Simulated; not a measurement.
# RbZr: candidate structures, part 2 of 4

2 trial structures of RbZr are relaxed, then compared.

DFT PBE, scalar-relativistic, plane waves, PAW. The steps go on from the part before.

**4. Relaxing cell and atoms (candidate A)**

Input file input.yaml:

```yaml
crystal:
  lattice:
    - [4.1738847086, 0.0, 0.0]
    - [0.0, 4.1738847086, 0.0]
    - [0.0, 0.0, 4.1738847086]
  atoms:
    - { symbol: Rb, position: [0.0, 0.0, 0.0] }
    - { symbol: Zr, position: [0.5, 0.5, 0.5] }
basis:
  ecutwfc: 420
kpoints:
  mp_grid: { grid: [14, 14, 14] }
hamiltonian:
  xc: pbe
scf:
  occupations: { method: gaussian, width: 0.1 }
output:
  forces: true
  stress: true
  eigenvalues: true
relax:
  adjacent_minimum: "off"
  f_tol: 0.01
  max_steps: 80
  cell: { stress_tol: 0.05 }
```

Started as:

```
dft run input.yaml --threads 1 --pin off --max-ram 2560MiB --backend cpu --events-out ev --progress --plain --runs-dir out
```

What it wrote:

```text
Warning: RAYON_NUM_THREADS=1 ignored (pool sized by the plan → 1); use --threads N
Engine: dft, x86_64-unknown-linux-gnu
Pseudopotentials: kind: paw
Pseudopotential: Rb, paw, valence charge 9, recommended cutoff 420 eV (normal), Rb.paw
Pseudopotential: Zr, paw, valence charge 12, recommended cutoff 420 eV (normal), Zr.paw
Functional definition: PBE
  parameter kappa = 0.804
  parameter beta = 0.06672455060314922
  exchange = pbe_x(kappa = kappa, mu = beta*pi^2/3)
  correlation = pbe_c(beta = beta)
Crystal: 2 atoms, lattice volume = 72.715 Å³
Basis set: ecut = 420 eV, 1365 PW (Γ), exchange–correlation on 60×60×60 points (8 copies of the dense FFT grid, shifted against one another)
Bands: 15, of which v1, the nominal top of the filled ones, is band 11 counted from 1 (10 counted from 0)
Symmetry: 48 space group operations
Space group: Pm-3m (ITA 221), of the structure as read, at distance tolerance 4.2e-5 Å
k-points: 120 of 2744
Non-local potential: Rb, projectors of the file, l = 0: 3, l = 1: 2, l = 2: 2
Non-local potential: Zr, projectors of the file, l = 0: 3, l = 1: 2, l = 2: 2, l = 3: 2
PAW form: soft (Blöchl's): semilocal exchange-correlation on the pseudo side does not see the compensation charge
PAW one-centre angular grid: Rb, 110 points (default); XC on 64 Gauss nodes
PAW one-centre angular grid: Zr, 590 points (default); XC on 64 Gauss nodes
Initial density: superposition of atomic densities (neutral atoms: chi_scale 0, normalization atom), corrected by the library's trained network
Initial wavefunctions: pseudopotential atomic-orbital guess
Functional: x = pbe(κ = 0.804, μ = 0.2195149727645171), c = pbe(β = 0.06672455060314922)
SCF iter   1: F=—  HF=-7447.622162 eV  |F-HF|=—  |Δ(HF+E_count)|=         —  Δρ=3.92e-3  dr2=1.16e-2  ethr=1.77e-3  ⟨swp⟩=6.4  Hψ=10447  notcnv=0
preconditioner: auto → Kerker (q_TF=auto, 2.218 Å⁻¹)  [metal: Δε(μ)=0.010 eV  Ē_g=7.823 eV  σ=0.100 eV  W_gap=0.05  n_scr=18 (ndim 8)  ℏωp=14.4 eV  f_vac=0.000  D(μ)=1.89/eV (n_scr^D=18)]
SCF iter   2: F=—  HF=-7447.621176 eV  |F-HF|=—  |Δ(HF+E_count)|=   9.86e-4  Δρ=2.31e-3  dr2=3.69e-3  ethr=5.54e-5  ⟨swp⟩=1.2  Hψ=2827  notcnv=0
SCF iter   3: F=—  HF=-7447.621207 eV  |F-HF|=—  |Δ(HF+E_count)|=   3.05e-5  Δρ=4.85e-4  dr2=2.32e-4  ethr=1.76e-5  ⟨swp⟩=2.0  Hψ=1987  notcnv=0
SCF iter   4: F=—  HF=-7447.621217 eV  |F-HF|=—  |Δ(HF+E_count)|=   1.03e-5  Δρ=1.16e-4  dr2=9.59e-6  ethr=1.11e-6  ⟨swp⟩=2.4  Hψ=2429  notcnv=0
SCF iter   5: F=—  HF=-7447.621217 eV  |F-HF|=—  |Δ(HF+E_count)|=   5.57e-7  Δρ=2.23e-5  dr2=6.70e-7  ethr=4.57e-8  ⟨swp⟩=2.4  Hψ=2987  notcnv=0
SCF iter   6: F=-7447.621217 eV  HF=-7447.621217 eV  |F-HF|=4.19e-9  |Δ(HF+E_count)|=   1.46e-8  Δρ=6.30e-6  dr2=3.55e-8  ethr=4.76e-10  ⟨swp⟩=6.5  Hψ=8927  notcnv=0
SCF 1 converged in 6 iterations: F = -7447.621217 eV  dr2 = 3.55e-8
relax step   1: F+E_penalty+E_count = -7447.62121668 eV  Δ(F+E_penalty+E_count) = +0.000e0 eV  max|allowed force component| = 1.006e-29 eV/Å  Δτ_max = 0.0000 Å  P = -0.210 GPa  Ω = 72.715 Å³  (6 SCF iters, dr2 threshold 1.00e-7 eV, accepted)
Crystal: 2 atoms, lattice volume = 72.321 Å³
Initial density: handed on by an earlier stage of this run
Initial wavefunctions: those handed on with the density
iter 1 solved again at ethr=1.09e-7 eV; its pass at ethr=3.10e-3 eV (dr2=2.29e-5 eV) is discarded
SCF iter   1: F=—  HF=-7447.621640 eV  |F-HF|=—  |Δ(HF+E_count)|=         —  Δρ=1.44e-4  dr2=2.79e-5  ethr=1.09e-7  ⟨swp⟩=2.2  Hψ=11673  notcnv=0
preconditioner: auto → Kerker (q_TF=auto, 2.220 Å⁻¹)  [metal: Δε(μ)=0.007 eV  Ē_g=7.817 eV  σ=0.100 eV  W_gap=0.04  n_scr=18 (ndim 8)  ℏωp=14.5 eV  f_vac=0.000  D(μ)=1.91/eV (n_scr^D=18)]
SCF iter   2: F=—  HF=-7447.621632 eV  |F-HF|=—  |Δ(HF+E_count)|=   7.47e-6  Δρ=9.03e-5  dr2=1.28e-5  ethr=1.09e-7  ⟨swp⟩=1.0  Hψ=1800  notcnv=0
SCF iter   3: F=—  HF=-7447.621628 eV  |F-HF|=—  |Δ(HF+E_count)|=   4.46e-6  Δρ=2.50e-5  dr2=6.03e-7  ethr=6.08e-8  ⟨swp⟩=2.0  Hψ=2434  notcnv=0
SCF iter   4: F=-7447.621628 eV  HF=-7447.621628 eV  |F-HF|=5.83e-9  |Δ(HF+E_count)|=   8.51e-8  Δρ=4.88e-6  dr2=1.44e-8  ethr=5.24e-10  ⟨swp⟩=5.9  Hψ=8277  notcnv=0
SCF 2 converged in 4 iterations: F = -7447.621628 eV  dr2 = 1.44e-8
relax step   2: F+E_penalty+E_count = -7447.62162778 eV  Δ(F+E_penalty+E_count) = -4.111e-4 eV  max|allowed force component| = 3.221e-30 eV/Å  Δτ_max = 0.0000 Å  P = -0.113 GPa  Ω = 72.321 Å³  energy of the carried Pulay correction = +1.524e-5 eV  (4 SCF iters, dr2 threshold 1.10e-7 eV, accepted)
Crystal: 2 atoms, lattice volume = 71.870 Å³
iter 1 solved again at ethr=1.48e-7 eV; its pass at ethr=3.10e-3 eV (dr2=3.11e-5 eV) is discarded
SCF iter   1: F=—  HF=-7447.621817 eV  |F-HF|=—  |Δ(HF+E_count)|=         —  Δρ=1.68e-4  dr2=3.77e-5  ethr=1.48e-7  ⟨swp⟩=2.2  Hψ=11590  notcnv=0
preconditioner: auto → Kerker (q_TF=auto, 2.222 Å⁻¹)  [metal: Δε(μ)=0.007 eV  Ē_g=7.829 eV  σ=0.100 eV  W_gap=0.04  n_scr=18 (ndim 8)  ℏωp=14.5 eV  f_vac=0.000  D(μ)=1.90/eV (n_scr^D=18)]
SCF iter   2: F=—  HF=-7447.621808 eV  |F-HF|=—  |Δ(HF+E_count)|=   8.90e-6  Δρ=1.06e-4  dr2=1.72e-5  ethr=1.48e-7  ⟨swp⟩=1.0  Hψ=1800  notcnv=0
SCF iter   3: F=—  HF=-7447.621802 eV  |F-HF|=—  |Δ(HF+E_count)|=   5.87e-6  Δρ=2.90e-5  dr2=7.96e-7  ethr=8.20e-8  ⟨swp⟩=2.0  Hψ=2433  notcnv=0
SCF iter   4: F=-7447.621802 eV  HF=-7447.621802 eV  |F-HF|=8.09e-9  |Δ(HF+E_count)|=   1.09e-7  Δρ=5.38e-6  dr2=1.67e-8  ethr=1.51e-10  ⟨swp⟩=3.6  Hψ=7753  notcnv=0
SCF 3 converged in 4 iterations: F = -7447.621802 eV  dr2 = 1.67e-8
relax step   3: F+E_penalty+E_count = -7447.62180229 eV  Δ(F+E_penalty+E_count) = -1.745e-4 eV  max|allowed force component| = 2.432e-30 eV/Å  Δτ_max = 0.0000 Å  P = +0.002 GPa  Ω = 71.870 Å³  energy of the carried Pulay correction = +3.284e-5 eV  (4 SCF iters, dr2 threshold 3.18e-8 eV, accepted)
Initial wavefunctions: pseudopotential atomic-orbital guess (no wavefunctions were taken with the density)
iter 1 solved again at ethr=5.09e-7 eV; its pass at ethr=3.10e-3 eV (dr2=1.07e-4 eV) is discarded
SCF iter   1: F=—  HF=-7447.621769 eV  |F-HF|=—  |Δ(HF+E_count)|=         —  Δρ=9.31e-6  dr2=2.41e-8  ethr=5.09e-7  ⟨swp⟩=3.1  Hψ=15474  notcnv=0
eigensolver tolerance schedule: the retry pair's looser diagonalisation over-reported the residual by 4441.75 of it (diagonalisation noise at 2.70 of the residual, at the tolerance the schedule requests for it); recorded, not acted on — ethr = c·dr2/N_el stays at c = 1.0e-1
preconditioner: auto → Kerker (q_TF=auto, 2.222 Å⁻¹)  [metal: Δε(μ)=0.007 eV  Ē_g=7.834 eV  σ=0.100 eV  W_gap=0.04  n_scr=18 (ndim 8)  ℏωp=14.5 eV  f_vac=0.000  D(μ)=1.90/eV (n_scr^D=18)]
SCF iter   2: F=—  HF=-7447.621769 eV  |F-HF|=—  |Δ(HF+E_count)|=   3.95e-7  Δρ=5.28e-6  dr2=8.38e-9  ethr=1.15e-10  ⟨swp⟩=3.1  Hψ=4218  notcnv=0
SCF iter   3: F=—  HF=-7447.621769 eV  |F-HF|=—  |Δ(HF+E_count)|=   8.37e-9  Δρ=1.17e-6  dr2=1.34e-9  ethr=3.99e-11  ⟨swp⟩=3.0  Hψ=3047  notcnv=0
SCF iter   4: F=—  HF=-7447.621769 eV  |F-HF|=—  |Δ(HF+E_count)|=  3.88e-10  Δρ=4.41e-7  dr2=1.16e-10  ethr=6.37e-12  ⟨swp⟩=2.0  Hψ=2140  notcnv=0
SCF iter   5: F=-7447.621769 eV  HF=-7447.621769 eV  |F-HF|=4.55e-12  |Δ(HF+E_count)|=  1.36e-11  Δρ=7.74e-8  dr2=3.86e-12  ethr=1.00e-12  ⟨swp⟩=6.6  Hψ=8929  notcnv=0
SCF 4 converged in 5 iterations: F = -7447.621769 eV  dr2 = 3.86e-12
relax step   4: F+E_penalty+E_count = -7447.62176931 eV  Δ(F+E_penalty+E_count) = +3.298e-5 eV  max|allowed force component| = 5.358e-30 eV/Å  Δτ_max = 0.0000 Å  P = +0.002 GPa  Ω = 71.870 Å³  stress off target by 1.71e-3 GPa  SCF on the basis re-selected at this cell (its energy is not comparable with the rows above)  (5 SCF iters)
basis re-selected at this cell: Δ(F+E_penalty+E_count) = +3.298e-5 eV, ΔP = -0.000 GPa vs the last step (what re-selecting the basis moved, of the pressure what is left beyond the Pulay correction that the steps carried, after the strain that the cell walked since its last selection, with what the two solves' SCF thresholds leave and, on support functions, any second-order correction that the steps lacked; it is no measure of the basis error at this ecutwfc). This SCF's stress stands 1.71e-3 GPa from its target on what of the cell is left free (relax.cell.stress_tol is 5.00e-2 GPa) and its largest allowed force component is 5.36e-30 eV/Å (relax.f_tol is 1.00e-2 eV/Å): within both
SCF converged after 5 iterations
Free energy (F): -7447.621769 eV
Harris-Foulkes:  -7447.621769 eV  (|F-HF|=4.55e-12)
Internal energy: -7447.612293 eV  (E = F + TS)
E sigma→0 (E₀):  -7447.617031 eV
Entropy (-TS):   -0.009477 eV (-4.738 meV/atom)
Fermi energy:    7.671366 eV
--- Per-component energies (eV) ---
  E_band       = -234.583734
  E_kinetic    = 520.287847
  E_local      = -1345.296516  (includes V_loc(G=0)·N_el)
  E_nonlocal   = 256.722862
  E_hartree    = 387.425609
  E_xc         = -288.766081
  E_vxc        = -323.272579  (∫ρ·V_xc dr)
  E_paw        = -5572.519209  (= ΣΔE_a)
  E_vpaw       = -117.876631  (= ΣTr[D̂ρ^β])
  E_aug_tail   = 0.000024  (compensation charges beyond the density's cutoff)
  E_ewald      = -1405.466828
  E_smearing   = -0.009477  (= −TS)
  E_closure    = 0.000000  (closes the sum)
  Σ components = -7447.621769   (vs F -7447.621769, Δ=0.00e0)
--- Forces (eV/Å), atoms counted from 1 ---
  atom   1  Rb     0.00000000     0.00000000     0.00000000
  atom   2  Zr    -0.00000000     0.00000000     0.00000000
  max |Σ_I F_I| component: 1.03e-29 eV/Å
--- Stress (GPa, compression-positive) ---
        0.001708       0.000000      -0.000000
        0.000000       0.001708       0.000000
       -0.000000       0.000000       0.001708
  P = ⅓ Tr σ = 0.0017 GPa (0.017 kbar)
--- Band table (eV; the first three rows and the last of 120) ---
  k-point 0: bands = ["-42.3215", "-20.2847", "-20.2847", "-20.2847", "-19.5791", "-3.6410", "-3.6410", "-3.6410", "4.0952", "6.5905", "6.5905", "8.7524", "8.7524", "8.7524", "12.7309"]
  k-point 1: bands = ["-42.3215", "-20.2874", "-20.2846", "-20.2846", "-19.5768", "-3.6649", "-3.6401", "-3.6401", "4.1670", "6.6133", "6.6343", "8.7345", "8.7345", "8.7620", "12.6345"]
  k-point 2: bands = ["-42.3213", "-20.2950", "-20.2842", "-20.2842", "-19.5704", "-3.7304", "-3.6374", "-3.6374", "4.3766", "6.6794", "6.7561", "8.6858", "8.6858", "8.7891", "12.2669"]
  k-point 119: bands = ["-42.3178", "-20.3105", "-20.3105", "-20.3105", "-19.5198", "-3.9491", "-3.9491", "-3.9491", "7.8097", "7.8097", "7.8097", "8.7054", "8.7054", "8.7054", "9.5333"]
--- Relaxed structure (3 steps of the walk, 3 accepted, 1 SCFs on fresh bases) ---
  F+E_penalty+E_count = -7447.62176931 eV   max|allowed force component| = 5.358e-30 eV/Å   (the final SCF, on the basis selected at the relaxed cell)
  cell:  # Å, volume = 71.8697 Å³
    - [4.157656909609079, 2.182720603638867e-33, 6.419766481290786e-35]
    - [2.182720603638867e-33, 4.157656909609079, 0.0]
    - [6.419766481290786e-35, 0.0, 4.157656909609079]
  atoms:
    - { symbol: Rb, position: [-7.690397470442448e-36, -1.952639982681988e-37, 7.209747628600997e-37] }
    - { symbol: Zr, position: [0.5, 0.5, 0.5] }
```

Wall time 50 s (1 thread of Intel Xeon Platinum 8259CL at 2.50GHz (Skylake/Cascade Lake), shared host); peak memory 0.49 GiB.

Relaxation path:

```csv
step,energy from step 1 (eV/cell),largest force component (eV/Å),pressure (GPa),volume (Å³)
1,0.0000,0.0000,-0.21,72.71
2,-0.0004,0.0000,-0.11,72.32
3,-0.0006,0.0000,0.00,71.87
4,-0.0006,0.0000,0.00,71.87
```

Step 1 is the start. Step 4 repeats the geometry before it on a plane-wave basis chosen anew for that cell, so its energy need not be comparable with the rows above.

|  | before | after | change |
| --- | --- | --- | --- |
| a (Å) | 4.174 | 4.158 | -0.4 % |
| b (Å) | 4.174 | 4.158 | -0.4 % |
| c (Å) | 4.174 | 4.158 | -0.4 % |
| volume (Å³/atom) | 36.36 | 35.93 | -1.2 % |
| shortest distance (Å) | 3.615 | 3.601 | -0.4 % |
| space group (0.01 Å) | Pm-3m | Pm-3m | same |

Forces and stress were held to the start's 48 operations: a distortion of lower symmetry was not tested.

**5. Candidate B: nickel arsenide type (P6_3/mmc, No. 194)**

It takes space group P6_3/mmc (No. 194, hexagonal). Conventional cell: a = 4.403 Å, b = 4.403 Å, c = 6.291 Å, α = 90.00°, β = 90.00°, γ = 120.00°. Rb (site symmetry -3m) is surrounded by 6 Zr at 2.99 Å and 2 Rb at 3.15 Å. Zr (site symmetry -6m2) has 6 Rb at 2.99 Å as nearest neighbours.

```xyz
4
Lattice="4.4034 0.0000 0.0000 -2.2017 3.8135 0.0000 0.0000 0.0000 6.2906" Properties=species:S:1:pos:R:3 pbc="T T T"
Rb    0.0000    0.0000    0.0000
Rb    0.0000    0.0000    3.1453
Zr    0.0000    2.5423    1.5727
Zr    2.2017    1.2712    4.7180
```

**6. Quick check of gap, pressure and forces (candidate B)**

Input file input.yaml:

```yaml
crystal:
  lattice:
    - [4.4034377159, 0.0, 0.0]
    - [-2.2017188579, 3.8134889259, 0.0]
    - [0.0, 0.0, 6.2906258359]
  atoms:
    - { symbol: Rb, position: [0.0, 0.0, 0.0] }
    - { symbol: Rb, position: [0.0, 0.0, 0.5] }
    - { symbol: Zr, position: [0.3333333333, 0.6666666667, 0.25] }
    - { symbol: Zr, position: [0.6666666667, 0.3333333333, 0.75] }
basis:
  ecutwfc: 420
kpoints:
  mp_grid: { grid: [6, 6, 4] }
hamiltonian:
  xc: pbe
scf:
  occupations: { method: gaussian, width: 0.1 }
  lower_state_search: "off"
output:
  forces: true
  stress: true
  eigenvalues: true
```

Started as:

```
dft run input.yaml --threads 1 --pin off --max-ram 2560MiB --backend cpu --events-out ev --progress --plain --runs-dir out
```

What it wrote, cut to the lines that bear on the results:

```text
Warning: RAYON_NUM_THREADS=1 ignored (pool sized by the plan → 1); use --threads N
[...]
[... 4 set-up lines as earlier in the session ...]
[...]
Crystal: 4 atoms, lattice volume = 105.635 Å³
[...]
--- Forces (eV/Å), atoms counted from 1 ---
  atom   1  Rb     0.00000000    -0.00000000    -0.00000000
  atom   2  Rb    -0.00000000     0.00000000     0.00000000
  atom   3  Zr     0.00000000    -0.00000000     0.00000000
  atom   4  Zr    -0.00000000     0.00000000     0.00000000
[...]
--- Stress (GPa, compression-positive) ---
        9.919490      -0.000000       0.000000
       -0.000000       9.919490       0.000000
        0.000000       0.000000       8.718618
  P = ⅓ Tr σ = 9.5192 GPa (95.192 kbar)
--- Band table (eV; the first three rows and the last of 21) ---
[...]
```

Run time: 6.6 s. Hardware: 1 thread of Intel Xeon Platinum 8259CL at 2.50GHz (Skylake/Cascade Lake), shared host; peak memory 0.44 GiB.

From the probe: pressure 9.5 GPa, largest force 0.00 eV/Å, gap on this mesh none (metal). Stress or forces are large, so a loose relaxation on a coarse mesh comes first.

(Continued in part 3 of 4.)
